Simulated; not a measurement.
# SiGeO4: random occupations of a lattice

This session takes SiGeO4 and sets out to place the elements on a lattice in several ways and compare the relaxed cells.

Program: an electronic-structure code. Level of theory: DFT PBE, scalar-relativistic, plane waves, PAW. These are calculated values, not measurements.

## Step 1: Starting point

The cell holds 24 atoms (Ge4O16Si4): a = 5.475 Å, b = 5.475 Å, c = 6.350 Å, α = 115.54°, β = 115.54°, γ = 90.00°.

The sites of an ideal rutile lattice, at a guessed lattice constant, take 4 Si, 4 Ge; 16 O (sublattices apart by semicolons), with a shake of 0.02 Å. Warren-Cowley parameters of the first shell (negative: unlike neighbours preferred): Ge-Si +1.00. In a cell this small the draw can fall short of the order aimed at.

As a file:

```xyz
24
Lattice="3.8716 -3.8716 0.0000 -3.8716 -3.8716 0.0000 0.0000 3.8716 -5.0330" Properties=species:S:1:pos:R:3 pbc="T T T"
O     1.1567   -2.7262   -2.4827
O     1.2038    1.1697   -4.9846
O    -2.6551   -2.6793   -2.4957
O     1.1563   -6.5690   -0.0148
O     2.6683   -1.1551   -2.5085
O    -1.1979   -5.0719   -0.0117
O    -1.2126   -1.1891   -2.5316
O     2.6842   -1.1904   -5.0103
O     3.1047   -3.0724   -1.2629
O    -0.7822   -3.1353   -3.7907
O    -0.7593   -3.1265   -1.2954
O    -0.7372    0.7344   -3.7685
O     0.7658   -0.7482   -1.2529
O    -3.1295   -0.7821   -3.7670
O     0.7677   -4.6094   -1.2405
O     0.7807   -0.7446   -3.7610
Si    1.9374   -1.9332   -1.2593
Si   -1.9511   -1.8899   -3.7700
Si   -1.9355   -1.9568   -1.2681
Si    1.9437   -1.9304   -3.7760
Ge   -0.0012   -3.8904   -2.5175
Ge    0.0082   -3.8913   -0.0031
Ge   -0.0166   -0.0047   -2.5406
Ge   -0.0085   -3.8484   -5.0131
```

## Step 2: Relaxation without symmetry, coarse mesh

A cheap relaxation: coarse mesh, no symmetry, loose thresholds.

input.yaml

```yaml
crystal:
  lattice:
    - [3.87155112, -3.87155112, 0.0]
    - [-3.87155112, -3.87155112, 0.0]
    - [0.0, 3.87155112, -5.03301646]
  atoms:
    - { symbol: O, position: [0.748105834, 0.4493390449, 0.4932902524] }
    - { symbol: O, position: [0.4995895038, 0.1886646378, 0.9903739807] }
    - { symbol: O, position: [0.2510656688, 0.9368575313, 0.4958690368] }
    - { symbol: O, position: [0.9991682069, 0.7005099128, 0.0029383732] }
    - { symbol: O, position: [0.7429954973, 0.0537893633, 0.4984186651] }
    - { symbol: O, position: [0.5014795232, 0.8108964367, 0.0023279693] }
    - { symbol: O, position: [0.2484571213, 0.5616706316, 0.5029966912] }
    - { symbol: O, position: [0.9981444389, 0.3048296491, 0.9954924666] }
    - { symbol: O, position: [0.9232121751, 0.1212858359, 0.2509227801] }
    - { symbol: O, position: [0.6804777457, 0.8825201079, 0.7531640609] }
    - { symbol: O, position: [0.4344047594, 0.630514947, 0.2573705169] }
    - { symbol: O, position: [0.1843192428, 0.3747231493, 0.748746247] }
    - { symbol: O, position: [0.3199926554, 0.1221844355, 0.2489265305] }
    - { symbol: O, position: [0.0710791874, 0.8794054109, 0.7484665795] }
    - { symbol: O, position: [0.8176653558, 0.6193819337, 0.246464445] }
    - { symbol: O, position: [0.5706229462, 0.3689753718, 0.747259839] }
    - { symbol: Si, position: [0.6249770154, 0.1245696748, 0.2502098054] }
    - { symbol: Si, position: [0.3666242844, 0.8705869396, 0.7490589687] }
    - { symbol: Si, position: [0.1287301007, 0.6286618101, 0.251954269] }
    - { symbol: Si, position: [0.8754512476, 0.3734056824, 0.7502482623] }
    - { symbol: Ge, position: [0.7523805498, 0.7526832071, 0.5001905467] }
    - { symbol: Ge, position: [0.5039235929, 0.5017968636, 0.0006164801] }
    - { symbol: Ge, position: [0.250849841, 0.2551395531, 0.5047780835] }
    - { symbol: Ge, position: [0.9939251704, 0.9961310152, 0.9960481977] }
  symmetry: { detect: false }
basis:
  ecutwfc: 420
kpoints:
  mp_grid: { grid: [3, 3, 3], shift: [0.0, 0.0, 0.0] }
hamiltonian:
  xc: pbe
scf:
  occupations: { method: gaussian, width: 0.1 }
  lower_state_search: "off"
output:
  forces: true
  stress: true
  eigenvalues: true
relax:
  adjacent_minimum: "off"
  f_tol: 0.04
  max_steps: 50
  cell: { stress_tol: 0.3 }
```

Started as:

```console
$ dft run input.yaml --threads 4 --pin off --max-ram 9216MiB --backend cpu --events-out ev --progress --plain --runs-dir out
```

The log of the run, cut to the lines that bear on the results:

```text
Warning: RAYON_NUM_THREADS=4 ignored (pool sized by the plan → 4); use --threads N
[...]
Pseudopotentials: kind: paw
Pseudopotential: O, paw, valence charge 6, recommended cutoff 420 eV (normal), O.paw
Pseudopotential: Si, paw, valence charge 4, recommended cutoff 420 eV (normal), Si.paw
Pseudopotential: Ge, paw, valence charge 14, recommended cutoff 420 eV (normal), Ge.paw
Functional definition: PBE
[...]
Crystal: 24 atoms, lattice volume = 150.879 Å³
Basis set: ecut = 420 eV, 2945 PW (Γ), exchange–correlation on 80×80×90 points (8 copies of the dense FFT grid, shifted against one another)
Bands: 108, of which v1, the nominal top of the filled ones, is band 84 counted from 1 (83 counted from 0)
Symmetry: 1 space group operations
[...]
relax step   9: F+E_penalty+E_count = -28812.05139230 eV  Δ(F+E_penalty+E_count) = -3.853e-4 eV  max|allowed force component| = 1.716e-2 eV/Å  Δτ_max = 0.0023 Å  P = -0.044 GPa  Ω = 212.624 Å³  energy of the carried Pulay correction = -6.279e-2 eV  (4 SCF iters, dr2 threshold 6.25e-7 eV, accepted)
relax step  10: F+E_penalty+E_count = -28812.05151375 eV  Δ(F+E_penalty+E_count) = -1.215e-4 eV  max|allowed force component| = 7.836e-3 eV/Å  Δτ_max = 0.0006 Å  P = -0.010 GPa  Ω = 212.620 Å³  energy of the carried Pulay correction = -6.290e-2 eV  (4 SCF iters, dr2 threshold 2.77e-7 eV, accepted)
[...]
SCF iter   5: F=—  HF=-28812.118868 eV  |F-HF|=—  |Δ(HF+E_count)|=   2.02e-7  Δρ=3.52e-6  dr2=1.38e-8  ethr=5.14e-12  ⟨swp⟩=11.7  Hψ=6969  notcnv=0
```

## Step 3: The log goes on: elements placed on the rutile lattice with like neighbours

Output, continued:

```text
SCF iter   6: F=-28812.118868 eV  HF=-28812.118868 eV  |F-HF|=6.12e-9  |Δ(HF+E_count)|=   7.93e-8  Δρ=1.35e-6  dr2=3.06e-9  ethr=5.14e-12  ⟨swp⟩=4.0  Hψ=4459  notcnv=0
SCF 11 converged in 6 iterations: F = -28812.118868 eV  dr2 = 3.06e-9
relax step  11: F+E_penalty+E_count = -28812.11886767 eV  Δ(F+E_penalty+E_count) = -6.735e-2 eV  max|allowed force component| = 7.215e-3 eV/Å  Δτ_max = 0.0000 Å  P = +0.116 GPa  Ω = 212.620 Å³  stress off target by 2.25e-1 GPa  SCF on the basis re-selected at this cell (its energy is not comparable with the rows above)  (6 SCF iters)
basis re-selected at this cell: Δ(F+E_penalty+E_count) = -6.735e-2 eV, ΔP = +0.126 GPa vs the last step (what re-selecting the basis moved, of the pressure what is left beyond the Pulay correction that the steps carried, after the strain that the cell walked since its last selection, with what the two solves' SCF thresholds leave and, on support functions, any second-order correction that the steps lacked; it is no measure of the basis error at this ecutwfc). This SCF's stress stands 2.25e-1 GPa from its target on what of the cell is left free (relax.cell.stress_tol is 3.00e-1 GPa) and its largest allowed force component is 7.21e-3 eV/Å (relax.f_tol is 4.00e-2 eV/Å): within both
SCF converged after 6 iterations
Free energy (F): -28812.118868 eV
Harris-Foulkes:  -28812.118868 eV  (|F-HF|=6.12e-9)
Internal energy: -28812.118868 eV  (E = F + TS)
E sigma→0 (E₀):  -28812.118868 eV
Fermi energy:    11.266438 eV
--- Per-component energies (eV) ---
  E_band       = -326.427412
  E_kinetic    = 3477.160096
  E_local      = -14419.375808  (includes V_loc(G=0)·N_el)
  E_nonlocal   = 2559.670119
  E_hartree    = 5957.008709
  E_xc         = -1709.397254
  E_vxc        = -1964.119622  (∫ρ·V_xc dr)
  E_paw        = -12699.108056  (= ΣΔE_a)
  E_vpaw       = -1893.825157  (= ΣTr[D̂ρ^β])
  E_aug_tail   = 0.041847  (compensation charges beyond the density's cutoff)
  E_ewald      = -11978.118520
  E_smearing   = -0.000000  (= −TS)
  E_closure    = -0.000000  (closes the sum)
  Σ components = -28812.118868   (vs F -28812.118868, Δ=0.00e0)
--- Forces (eV/Å), atoms counted from 1 ---
  atom   1  O      0.00721480     0.00711344    -0.00002154
  atom   2  O      0.00696277     0.00716515    -0.00012943
  atom   3  O      0.00694941     0.00673992     0.00000395
  atom   4  O      0.00706074     0.00704263     0.00005291
  atom   5  O     -0.00694345    -0.00697818     0.00001012
  atom   6  O     -0.00709715    -0.00679637    -0.00001212
  atom   7  O     -0.00687796    -0.00702075     0.00007772
  atom   8  O     -0.00690581    -0.00679489    -0.00017669
  atom   9  O      0.00486641    -0.00494446    -0.00008502
  atom  10  O      0.00470562    -0.00473623     0.00044128
  atom  11  O      0.00482990    -0.00493507     0.00003370
  atom  12  O      0.00475278    -0.00477143    -0.00007869
  atom  13  O     -0.00479075     0.00490728     0.00010707
  atom  14  O     -0.00483428     0.00495001    -0.00030490
  atom  15  O     -0.00475028     0.00477928    -0.00012946
  atom  16  O     -0.00480787     0.00492849    -0.00027079
  atom  17  Si    -0.00006457    -0.00015905     0.00015549
  atom  18  Si     0.00016370    -0.00019167     0.00009421
  atom  19  Si    -0.00001544     0.00025392     0.00010707
  atom  20  Si    -0.00024410    -0.00026801     0.00006830
  atom  21  Ge    -0.00017498    -0.00000893    -0.00004258
  atom  22  Ge    -0.00016889    -0.00004331     0.00015815
  atom  23  Ge     0.00009121     0.00016020     0.00022586
  atom  24  Ge     0.00007815    -0.00039199    -0.00028445
  max |Σ_I F_I| component: 1.72e-7 eV/Å
--- Stress (GPa, compression-positive) ---
        0.143651       0.076425       0.000197
        0.076425       0.152265      -0.000319
        0.000197      -0.000319       0.052119
  P = ⅓ Tr σ = 0.1160 GPa (1.160 kbar)
--- Band table (eV; the first three rows and the last of 14) ---
  k-point 0: bands = ["-14.8429", "-14.7663", "-14.6789", "-14.6789", "-14.6455", "-14.6455", "-14.5289", "-14.4878", "-14.4535", "-14.4503", "-14.4204", "-14.4204", "-14.4174", "-14.4174", "-14.3858", "-14.3848", "-14.3755", "-14.3755", "-14.3722", "-14.3448", "-11.5405", "-9.5461", "-9.5461", "-9.3848", "-9.3848", "-9.2687", "-9.1128", "-8.6671", "-8.2762", "-8.2762", "-8.1700", "-8.0965", "-8.0964", "-7.9318", "-7.5483", "-7.4012", "-0.4835", "0.6173", "0.7403", "0.7403", "0.7947", "1.6882", "1.6882", "3.6197", "3.8343", "3.8928", "4.1589", "4.2231", "4.2231", "4.3396", "4.3396", "4.4712", "4.5473", "4.8039", "4.9016", "5.0127", "5.0127", "5.5509", "5.5510", "5.6787", "5.7887", "5.7887", "5.8076", "6.0012", "6.0012", "6.1798", "7.1344", "7.1415", "7.4674", "7.6460", "7.6908", "7.7430", "7.7878", "8.0214", "8.0214", "8.3309", "8.3309", "8.6730", "8.6731", "8.6765", "8.6765", "9.0447", "9.0838", "9.9056", "12.6272", "14.8352", "14.8352", "15.6007", "16.2797", "17.1637", "17.1637", "17.1639", "17.4953", "18.3473", "20.0167", "20.0168", "20.2485", "20.2485", "20.2652", "20.5692", "20.6022", "20.7992", "21.1670", "21.1671", "21.6427", "21.6428", "21.9605", "22.1218"]
  k-point 1: bands = ["-14.8272", "-14.7682", "-14.7609", "-14.6945", "-14.5840", "-14.5727", "-14.5481", "-14.5151", "-14.4569", "-14.4504", "-14.4365", "-14.4341", "-14.4022", "-14.3899", "-14.3844", "-14.3824", "-14.3809", "-14.3756", "-14.3701", "-14.3554", "-11.2328", "-10.3646", "-9.9163", "-9.7744", "-9.0974", "-8.9125", "-8.8299", "-8.3878", "-8.3712", "-8.2698", "-8.0269", "-7.9562", "-7.7713", "-7.7429", "-7.7173", "-7.6657", "-0.4383", "-0.2771", "-0.2436", "0.1004", "1.7837", "2.7218", "2.8498", "3.0354", "3.0456", "3.7542", "4.1559", "4.2375", "4.3243", "4.4417", "4.5758", "4.7715", "4.8600", "5.0344", "5.0946", "5.1323", "5.3835", "5.5592", "5.6436", "5.6646", "5.7703", "6.0516", "6.1355", "6.1595", "6.1819", "6.2524", "6.3399", "6.4044", "6.5257", "6.6222", "7.7609", "7.8417", "8.1715", "8.3161", "8.3180", "8.3462", "8.3924", "8.5102", "8.5401", "8.7351", "8.7960", "8.8917", "8.9754", "9.6148", "13.8801", "14.3947", "14.5541", "15.1491", "16.2724", "16.8657", "17.4618", "18.4421", "18.6533", "18.8822", "18.9314", "19.2538", "19.5329", "19.5779", "19.5973", "20.2658", "20.4363", "20.7137", "21.1591", "21.2758", "22.0232", "22.0428", "22.0780", "22.2702"]
  k-point 2: bands = ["-14.8228", "-14.7648", "-14.7495", "-14.7067", "-14.5858", "-14.5788", "-14.5385", "-14.5144", "-14.4494", "-14.4478", "-14.4392", "-14.4375", "-14.4027", "-14.3896", "-14.3852", "-14.3839", "-14.3796", "-14.3732", "-14.3724", "-14.3563", "-11.2116", "-10.3331", "-9.6771", "-9.6526", "-9.4063", "-8.9915", "-8.9072", "-8.7492", "-8.6508", "-8.5451", "-7.8865", "-7.7657", "-7.6722", "-7.5979", "-7.5388", "-7.4898", "0.0367", "0.2358", "0.3040", "1.1870", "1.2061", "1.4901", "2.1867", "3.0696", "3.2598", "3.5365", "3.5969", "3.6685", "3.8066", "3.9700", "4.0161", "4.3990", "4.6524", "4.8551", "4.9904", "5.1949", "5.2278", "5.3407", "5.4869", "5.4975", "5.5872", "5.8611", "6.1303", "7.0229", "7.0741", "7.0826", "7.1471", "7.2521", "7.2601", "7.4926", "7.5713", "7.7599", "7.9438", "8.0342", "8.0376", "8.0768", "8.3752", "8.4062", "8.5513", "8.6776", "8.9047", "8.9366", "9.0673", "9.5620", "13.9030", "15.1278", "15.2180", "15.7517", "16.7365", "16.9466", "17.0174", "17.6510", "17.8493", "18.2560", "19.0251", "19.2928", "19.4431", "19.5251", "20.1119", "20.4435", "20.6782", "20.7774", "21.1408", "21.6613", "21.7749", "21.8705", "21.8951", "21.9694"]
  k-point 13: bands = ["-14.8263", "-14.7643", "-14.7562", "-14.6981", "-14.5858", "-14.5738", "-14.5417", "-14.5151", "-14.4514", "-14.4499", "-14.4371", "-14.4359", "-14.4025", "-14.3898", "-14.3847", "-14.3825", "-14.3810", "-14.3744", "-14.3713", "-14.3557", "-10.7427", "-10.3624", "-10.1782", "-9.9519", "-9.4572", "-9.1619", "-9.0866", "-8.9630", "-8.1813", "-8.0050", "-7.7974", "-7.6814", "-7.6676", "-7.6363", "-7.5846", "-7.5576", "0.4464", "0.4643", "0.5819", "0.8373", "1.1723", "1.9450", "2.1564", "2.6538", "2.6679", "2.9490", "3.0934", "3.1346", "3.5752", "3.9563", "4.2040", "4.3884", "4.4289", "4.6125", "4.6943", "5.1318", "5.4858", "6.0134", "6.1477", "6.1966", "6.2795", "6.5785", "6.6079", "6.8234", "6.8626", "6.9861", "7.0520", "7.0988", "7.1389", "7.1734", "7.3969", "7.7195", "7.7306", "8.0834", "8.1736", "8.2066", "8.3326", "8.4164", "8.6285", "8.7704", "8.7865", "8.8273", "8.9794", "9.2306", "14.7604", "14.8017", "15.2574", "15.4490", "16.7137", "17.3210", "17.5249", "18.4113", "18.4351", "18.7523", "18.8714", "18.9545", "19.0194", "19.0952", "19.3760", "19.8071", "19.9438", "20.1476", "20.8044", "21.3627", "21.3880", "21.6513", "21.9773", "22.0012"]
--- Relaxed structure (9 steps of the walk, 9 accepted, 2 SCFs on fresh bases) ---
  F+E_penalty+E_count = -28812.11886767 eV   max|allowed force component| = 7.215e-3 eV/Å   (the final SCF, on the basis selected at the relaxed cell)
  cell:  # Å, volume = 212.6197 Å³
    - [4.332781058904698, -4.3325466721551225, -7.56057313622993e-6]
    - [-4.383907832074002, -4.383673445324427, -1.7810824852080445e-6]
    - [0.0255671432535781, 4.358103986663616, -5.5971692090563865]
  atoms:
    - { symbol: O, position: [0.7494963090888634, 0.43510475025922646, 0.4994225031576242] }
    - { symbol: O, position: [0.49949787096248743, 0.18510420303500236, 0.9994209923816447] }
    - { symbol: O, position: [0.2494950634377995, 0.9351042029683158, 0.49942251546754973] }
    - { symbol: O, position: [0.9994980576087625, 0.6851052753005425, -0.0005770643934582552] }
    - { symbol: O, position: [0.7494727226746484, 0.06560526025540644, 0.4994222702618218] }
    - { symbol: O, position: [0.49947566501729396, 0.8156066125986954, -0.0005771664113786614] }
    - { symbol: O, position: [0.24947204403265955, 0.5656079282706433, 0.49942328284813126] }
    - { symbol: O, position: [0.999474282415278, 0.31560669319881896, 0.9994206469077541] }
    - { symbol: O, position: [0.9216615177482457, 0.125344056608857, 0.2494225556396109] }
    - { symbol: O, position: [0.6716640498528024, 0.8753447013864941, 0.749424502589734] }
    - { symbol: O, position: [0.42166301463979594, 0.6253426742392428, 0.2494228332928292] }
    - { symbol: O, position: [0.17166382033546312, 0.3753443306930313, 0.7494219734086212] }
    - { symbol: O, position: [0.3273064412134441, 0.12536855306817216, 0.24942172469420576] }
    - { symbol: O, position: [0.0773065290731676, 0.8753667721909462, 0.749420396771665] }
    - { symbol: O, position: [0.8273067726320015, 0.6253653332471265, 0.24942051996222675] }
    - { symbol: O, position: [0.5773074032863921, 0.3753671016802362, 0.7494195903919167] }
    - { symbol: Si, position: [0.6244845101496698, 0.12535408351178678, 0.24942364219905014] }
    - { symbol: Si, position: [0.3744825187264393, 0.8753562417669509, 0.749423474992694] }
    - { symbol: Si, position: [0.12448816525883158, 0.6253583836070934, 0.24942338701318453] }
    - { symbol: Si, position: [0.8744859801298983, 0.375351279846322, 0.7494229412001567] }
    - { symbol: Ge, position: [0.7494857168762358, 0.7503514592907714, 0.49942174024909974] }
    - { symbol: Ge, position: [0.49948709187436646, 0.5003526171589523, -0.0005776629587318124] }
    - { symbol: Ge, position: [0.24948549150494373, 0.2503593982686768, 0.4994226870618927] }
    - { symbol: Ge, position: [0.99948062566051, 1.00035123294869, 0.9994207608721564] }
```

It took 77 s on 4 threads of Intel Xeon Platinum 8375C at 2.90GHz (Ice Lake), shared host; peak memory 0.99 GiB.

Relaxation path:

```tsv
step	energy from step 1 (eV/cell)	largest force component (eV/Å)	pressure (GPa)	volume (Å³)
1	0.0000	7.0754	191.44	150.88
2	-19.0010	2.9380	84.67	172.13
3	-26.1395	1.3234	17.76	195.38
4	-26.6481	0.4354	-4.91	206.73
5	-26.7552	0.0164	-0.01	203.91
6	-28.5303	0.0173	10.90	203.91
7	-28.7544	0.0293	2.33	210.43
8	-28.7538	0.0459	-0.12	212.58
9	-28.7542	0.0172	-0.04	212.62
10	-28.7543	0.0078	-0.01	212.62
11	-28.8217	0.0072	0.12	212.62
```

Step 1 is the start. Steps 6, 11 repeat the geometry before on a plane-wave basis chosen anew for that cell, so the energy can jump there without any move; the table keeps such jumps.

| input's cell | before | after | change |
| --- | --- | --- | --- |
| a (Å) | 5.475 | 6.127 | +11.9 % |
| b (Å) | 5.475 | 6.200 | +13.2 % |
| c (Å) | 6.350 | 7.094 | +11.7 % |
| α (°) | 115.54 | 115.91 | +0.37° |
| β (°) | 115.54 | 115.59 | +0.05° |
| volume (Å³/atom) | 6.29 | 8.86 | +40.9 % |

Largest move: O1, 0.11 Å, apart from the change of the cell.

[end of part 1 of 3]
